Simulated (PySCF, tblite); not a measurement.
# C₄H₈O₂Si₂: geometry, infrared bands and NMR shifts

Aim: predict the infrared bands and NMR shifts of C₄H₈O₂Si₂ (`C=CC#C[Si@H](O)O[SiH3]`).

Programs: tblite 0.8.0 and PySCF 2.14.0, with density-fitted response routines of our own. Each step states its level of theory. These are calculated values for one molecule in the gas phase, unless marked as measured. Atoms count from 0, in the outputs and in this text.

## Step 1: The molecule as given

16 atoms, charge 0, multiplicity 1; geometry from: force field or distance geometry start.

Bonds of the start (Å): C0–C1 1.34, C1–C2 1.43, C2–C3 1.19, C3–Si4 1.87, Si4–O5 1.66, Si4–O6 1.64, O6–Si7 1.66, C0–H8 1.08, C0–H9 1.10, C1–H10 1.08, Si4–H11 1.48, O5–H12 0.98, Si7–H13 1.48, Si7–H14 1.47, Si7–H15 1.49.

## Step 2: Geometry optimisation with GFN2-xTB

Job settings and geometry (Å):

```
{"job": {"kind": "relax", "xc": "GFN2-xTB", "basis": "xTB"}, "charge": 0, "multiplicity": 1}
C     -3.201700     1.431900     0.876800
C     -2.932300     0.711700    -0.217300
C     -1.629500     0.145000    -0.405800
C     -0.548700    -0.315300    -0.587500
Si     1.153900    -1.051500    -0.816400
O      1.059900    -2.657500    -1.228500
O      2.090800    -0.916400     0.528500
Si     2.796000     0.288800     1.427000
H     -2.462700     1.623800     1.647200
H     -4.204300     1.854900     1.022700
H     -3.690400     0.527700    -0.964100
H      1.833500    -0.349400    -1.930000
H      0.725400    -3.225400    -0.507700
H      3.712100     1.071200     0.563000
H      3.552700    -0.306100     2.544200
H      1.737600     1.175600     1.986000
```

On the command line:

```bash
$ OMP_NUM_THREADS=1 python probes_run.py task.json out
```

This one command runs all jobs of the session in turn.

Standard output:

```text
step      E/eV     max force
  0    -660.95719    2.967
  1    -660.88914    5.805
  2    -661.06977    0.704
  3    -661.08975    0.384
  4    -661.11259    0.700
  5    -661.12629    0.349
  6    -661.13396    0.270
  7    -661.14162    0.347
  8    -661.15077    0.416
  9    -661.15726    0.252
 10    -661.16023    0.125
 11    -661.16246    0.169
 12    -661.16523    0.225
 13    -661.16829    0.205
 14    -661.17059    0.150
 15    -661.17199    0.081
 16    -661.17314    0.125
 17    -661.17455    0.145
 18    -661.17609    0.135
 19    -661.17744    0.094
 20    -661.17858    0.099
 21    -661.17961    0.104
 22    -661.18054    0.085
 23    -661.18140    0.080
 24    -661.18233    0.081
 25    -661.18329    0.086
 26    -661.18406    0.085
 27    -661.18451    0.049
 28    -661.18481    0.050
 29    -661.18520    0.058
 30    -661.18581    0.079
 31    -661.18651    0.083
 32    -661.18701    0.051
 33    -661.18729    0.043
 34    -661.18754    0.045
 35    -661.18790    0.062
 36    -661.18832    0.062
 37    -661.18873    0.049
 38    -661.18910    0.058
 39    -661.18953    0.076
 40    -661.19008    0.087
 41    -661.19068    0.071
 42    -661.19116    0.046
 43    -661.19152    0.050
 44    -661.19186    0.066
 45    -661.19221    0.061
 46    -661.19251    0.034
 47    -661.19268    0.032
 48    -661.19278    0.029
 49    -661.19289    0.031
 50    -661.19300    0.029
 51    -661.19307    0.025
 52    -661.19311    0.014
 53    -661.19313    0.008
```

Along the way: (not every step is listed) (the energy doesn't fall at every step)

```
step  energy from step 0 (eV)  largest force (eV/Å)
   0                   0.0000                2.9673
   1                   0.0680                5.8054
   2                  -0.1126                0.7039
   3                  -0.1326                0.3841
   4                  -0.1554                0.7003
   5                  -0.1691                0.3486
   6                  -0.1768                0.2701
   7                  -0.1844                0.3472
   8                  -0.1936                0.4157
  12                  -0.2080                0.2247
  16                  -0.2160                0.1255
  20                  -0.2214                0.0995
  24                  -0.2251                0.0813
  28                  -0.2276                0.0502
  32                  -0.2298                0.0505
  36                  -0.2311                0.0616
  40                  -0.2329                0.0869
  44                  -0.2347                0.0658
  48                  -0.2356                0.0290
  49                  -0.2357                0.0305
  50                  -0.2358                0.0287
  51                  -0.2359                0.0253
  52                  -0.2359                0.0139
  53                  -0.2359                0.0075
```

Distances of close pairs at the start and the end, largest changes first:

```
   bond  before (Å)  after (Å)  change (Å)
 O6–Si7       1.660      1.615      -0.045
 Si4–O5       1.661      1.620      -0.040
Si4–H11       1.482      1.451      -0.030
Si7–H15       1.490      1.463      -0.027
  C1–C2       1.433      1.410      -0.023
 O5–H12       0.977      0.954      -0.023
  C0–H9       1.098      1.077      -0.021
  C2–C3       1.189      1.210      +0.021
```

The end geometry stands in the next job.

## Step 3: Vibrational analysis with GFN2-xTB

Job settings and geometry (Å):

```
{"job": {"kind": "ir", "xc": "GFN2-xTB", "basis": "xTB"}, "charge": 0, "multiplicity": 1}
C     -3.219119     1.446863     0.891317
C     -2.911585     0.722492    -0.179694
C     -1.633748     0.169791    -0.403036
C     -0.545335    -0.318993    -0.603106
Si     1.137846    -1.023548    -0.916530
O      1.106200    -2.634033    -1.093401
O      2.061894    -0.651358     0.370858
Si     2.772488     0.326055     1.442232
H     -2.492616     1.653329     1.659732
H     -4.206216     1.852851     1.033172
H     -3.647296     0.518235    -0.948902
H      1.752855    -0.545285    -2.141024
H      0.928829    -3.218250    -0.360859
H      3.769993     1.126969     0.733852
H      3.372282    -0.592051     2.408303
H      1.745930     1.175877     2.045203
```

Standard output:

```text
mode    cm-1     km/mol
  1      -8.1      0.06
  2      13.7      0.14
  3      29.3      0.18
  4      63.4      1.05
  5      83.7      0.24
  6      97.1      0.17
  7     168.6     22.59
  8     175.0     22.37
  9     247.8     61.35
 10     269.4     56.01
 11     294.5     26.32
 12     326.3     25.16
 13     458.7     22.27
 14     546.8     11.18
 15     590.3     16.36
 16     602.5     39.17
 17     621.7     70.02
 18     653.7     11.78
 19     662.3     27.98
 20     680.3    434.93
 21     768.8    187.83
 22     785.1    219.31
 23     789.9    671.92
 24     829.0    182.17
 25     883.2      9.59
 26     909.3    184.96
 27     980.7     36.09
 28     991.7     19.20
 29    1090.0    677.65
 30    1121.3     41.30
 31    1268.4      6.04
 32    1401.4      1.67
 33    1656.9      2.38
 34    2247.9    378.47
 35    2258.6    377.78
 36    2275.2    107.92
 37    2284.4    110.31
 38    2341.2    305.13
 39    3033.6     30.47
 40    3103.9     13.28
 41    3131.7     43.05
 42    3668.3     21.88
```

The strongest bands and the atoms that carry them (share of the mass-weighted mode):

```
cm⁻¹  km/mol                         atoms
 680   434.9            H11 58 %, Si4 26 %
 769   187.8  H14 58 %, H13 21 %, H15 13 %
 785   219.3            H15 48 %, H13 41 %
 790   671.9             H12 59 %, O5 12 %
1090   677.6             O6 79 %, Si7 10 %
2248   378.5            H15 59 %, H13 36 %
2259   377.8  H14 43 %, H13 36 %, H15 16 %
2341   305.1                      H11 96 %
```

## Step 4: Shielding tensors: PBE0/pcSseg-1

Settings changed since step 3:

```diff
@@ -1,2 +1,2 @@
-{"job": {"kind": "ir", "xc": "GFN2-xTB", "basis": "xTB"}, "charge": 0, "multiplicity": 1}
+{"job": {"kind": "nmr", "xc": "PBE0", "basis": "pcSseg-1"}, "charge": 0, "multiplicity": 1}
 C     -3.219119     1.446863     0.891317
```

Method: GIAO PBE0/pcSseg-1 NMR shielding, non-relativistic, gas phase.

Standard output:

```text
coarse grid: 14728 points
cycle   1  E = -885.8123399034  dE =  1.069e+00  |g| = 1.022e+00  |ddm| = 4.017e+00
cycle   2  E = -885.5793695756  dE =  2.330e-01  |g| = 1.514e+00  |ddm| = 1.847e+00
cycle   3  E = -885.9947441525  dE = -4.154e-01  |g| = 1.501e-01  |ddm| = 1.252e+00
cycle   4  E = -885.9988825988  dE = -4.138e-03  |g| = 7.357e-02  |ddm| = 1.891e-01
cycle   5  E = -885.9997984720  dE = -9.159e-04  |g| = 3.961e-02  |ddm| = 7.187e-02
cycle   6  E = -886.0001680547  dE = -3.696e-04  |g| = 7.676e-03  |ddm| = 3.372e-02
cycle   7  E = -886.0001800417  dE = -1.199e-05  |g| = 2.451e-03  |ddm| = 7.236e-03
cycle   8  E = -886.0001812375  dE = -1.196e-06  |g| = 4.167e-04  |ddm| = 2.049e-03
final grid: 134080 points
cycle   9  E = -886.0674375550  dE = -1.927e-05  |g| = 9.138e-03  |ddm| = 5.229e-02
cycle  10  E = -886.0674216750  dE =  1.588e-05  |g| = 1.308e-02  |ddm| = 1.654e-02
cycle  11  E = -886.0674533393  dE = -3.166e-05  |g| = 1.542e-03  |ddm| = 9.357e-03
cycle  12  E = -886.0674538391  dE = -4.999e-07  |g| = 5.448e-04  |ddm| = 1.519e-03
cycle  13  E = -886.0674539050  dE = -6.587e-08  |g| = 1.430e-04  |ddm| = 4.541e-04
cycle  14  E = -886.0674539101  dE = -5.121e-09  |g| = 3.790e-05  |ddm| = 1.267e-04
cycle  15  E = -886.0674539104  dE = -2.406e-10  |g| = 1.310e-05  |ddm| = 3.553e-05
converged SCF energy = -886.0674539104

GIAO shielding tensors (ppm)
atom      isotropic    diamagn.    paramagn.     s11        s22        s33       span
  0 C       46.697     256.417    -209.721    -81.479     56.267    165.302    246.781
  1 C       62.543     262.478    -199.935    -49.960     74.662    162.927    212.888
  2 C       79.572     263.258    -183.686    -19.771    -17.938    276.426    296.197
  3 C       85.767     265.754    -179.987     14.742     24.578    217.980    203.238
  4 Si     411.205     881.170    -469.964    389.767    411.790    432.059     42.292
  5 O      277.534     387.581    -110.047    235.539    296.162    300.901     65.362
  6 O      286.132     401.980    -115.848    247.093    282.006    329.296     82.202
  7 Si     395.380     880.323    -484.943    360.217    364.194    461.728    101.511
  8 H       25.480      33.871      -8.391     21.764     25.017     29.658      7.893
  9 H       25.717      27.694      -1.977     22.680     25.562     28.909      6.229
 10 H       25.626      29.038      -3.413     22.888     26.008     27.981      5.094
 11 H       27.090      29.939      -2.849     24.179     24.291     32.798      8.619
 12 H       29.436      32.159      -2.722     22.330     24.250     41.729     19.399
 13 H       26.516      29.005      -2.489     23.147     24.808     31.593      8.447
 14 H       26.583      28.791      -2.208     23.005     24.890     31.855      8.851
 15 H       26.466      31.562      -5.097     22.733     25.883     30.781      8.048
```

It took 1.8 min on 1 thread of Intel Xeon at 2.50GHz, shared host; peak memory 0.83 GiB.

Shifts follow as δ = σ(reference) − σ, with reference shieldings (ppm) from runs at the same level and on the same kind of geometry: 1H TMS 31.72, 13C TMS 186.9, 29Si TMS 349.2, 17O H2O 336.1. The references are single molecules in the gas phase, so shifts against H2O, NH3 or PH3 are not on the usual liquid scales. Atoms listed in one row are averaged.

```
        atoms                             environment  σ (ppm)  δ (ppm)  δ scaled to CDCl3
           C0                    terminal =CH2 carbon     46.7    140.2              134.9
           C1                               alkene CH     62.5    124.4              119.5
           C2                           alkyne carbon     79.6    107.4              102.9
           C3                           alkyne carbon     85.8    101.2               96.8
           H8      hydrogen on a terminal =CH2 carbon    25.48     6.24               5.99
          H10                hydrogen on an alkene CH    25.63     6.09               5.85
           H9      hydrogen on a terminal =CH2 carbon    25.72     6.00               5.76
H13, H14, H15       hydrogen on a silicon bonded to O    26.52     5.20                  –
          H11  hydrogen on a silicon bonded to C, 2 O    27.09     4.63                  –
          H12      hydrogen on an oxygen bonded to Si    29.44     2.28                  –
          Si7                silicon bonded to O, 3 H    395.4    -46.2                  –
          Si4             silicon bonded to C, 2 O, H    411.2    -62.0                  –
           O5                  oxygen bonded to Si, H    277.5     58.5                  –
           O6                   oxygen bonded to 2 Si    286.1     49.9                  –
```

The scaled column applies a straight-line fit of computed shieldings to shifts measured in CDCl3 (root-mean-square error 0.16 ppm for H, 1.9 ppm for C).

Charges from the same density, by scheme (e):

```
atoms  Mulliken    IAO  Hirshfeld  ESP fit
   C0     -0.12  -0.27      -0.07    -0.36
   C1     -0.29  -0.16      -0.03    -0.13
   C2      0.15   0.00      -0.03     0.15
   C3     -0.42  -0.40      -0.17    -0.49
  Si4      1.07   1.35       0.48     1.02
   O5     -0.54  -0.79      -0.31    -0.74
   O6     -0.72  -0.89      -0.30    -0.53
  Si7      0.74   0.89       0.39     0.60
```

Mayer bond orders: C0–C1 1.91, C1–C2 1.15, C2–C3 2.35, C3–Si4 0.92, Si4–O5 1.10, Si4–O6 0.95, O6–Si7 0.93.

## Step 5: What came out

| quantity | value |
| --- | --- |
| strongest single infrared mode (GFN2-xTB) | 1090 cm⁻¹, 678 km/mol |
| zero-point energy (GFN2-xTB) | 63.5 kcal/mol |
| 13C shifts against TMS (PBE0/pcSseg-1) | 140.2, 124.4, 107.4, 101.2 ppm |
| 1H shifts against TMS (PBE0/pcSseg-1) | 6.24, 6.09, 6.00, 5.20, 4.63, 2.28 ppm |
| 29Si shifts against TMS (PBE0/pcSseg-1) | -46.2, -62.0 ppm |
| 17O shifts against H2O (PBE0/pcSseg-1) | 58.5, 49.9 ppm |

Over 53 steps the energy fell by 0.236 eV; of the bonded pairs, O6–Si7 changed most, 1.660 to 1.615 Å. The lowest mode is slightly imaginary (8i cm⁻¹), a soft motion within the noise of the Hessian, so the minimum is not strictly shown. The strongest single mode, at 1090 cm⁻¹, moves mainly O6. Unscaled tight-binding wavenumbers are off by several per cent, some by more. Its intensities can rank the bands wrongly. The most deshielded carbon is C0 (terminal =CH2 carbon), at 140.2 ppm: as expected for a trigonal carbon in a double bond. At PBE0/pcSseg-1: The widest tensor belongs to C2: span 296 ppm, with a paramagnetic part of -184 ppm.
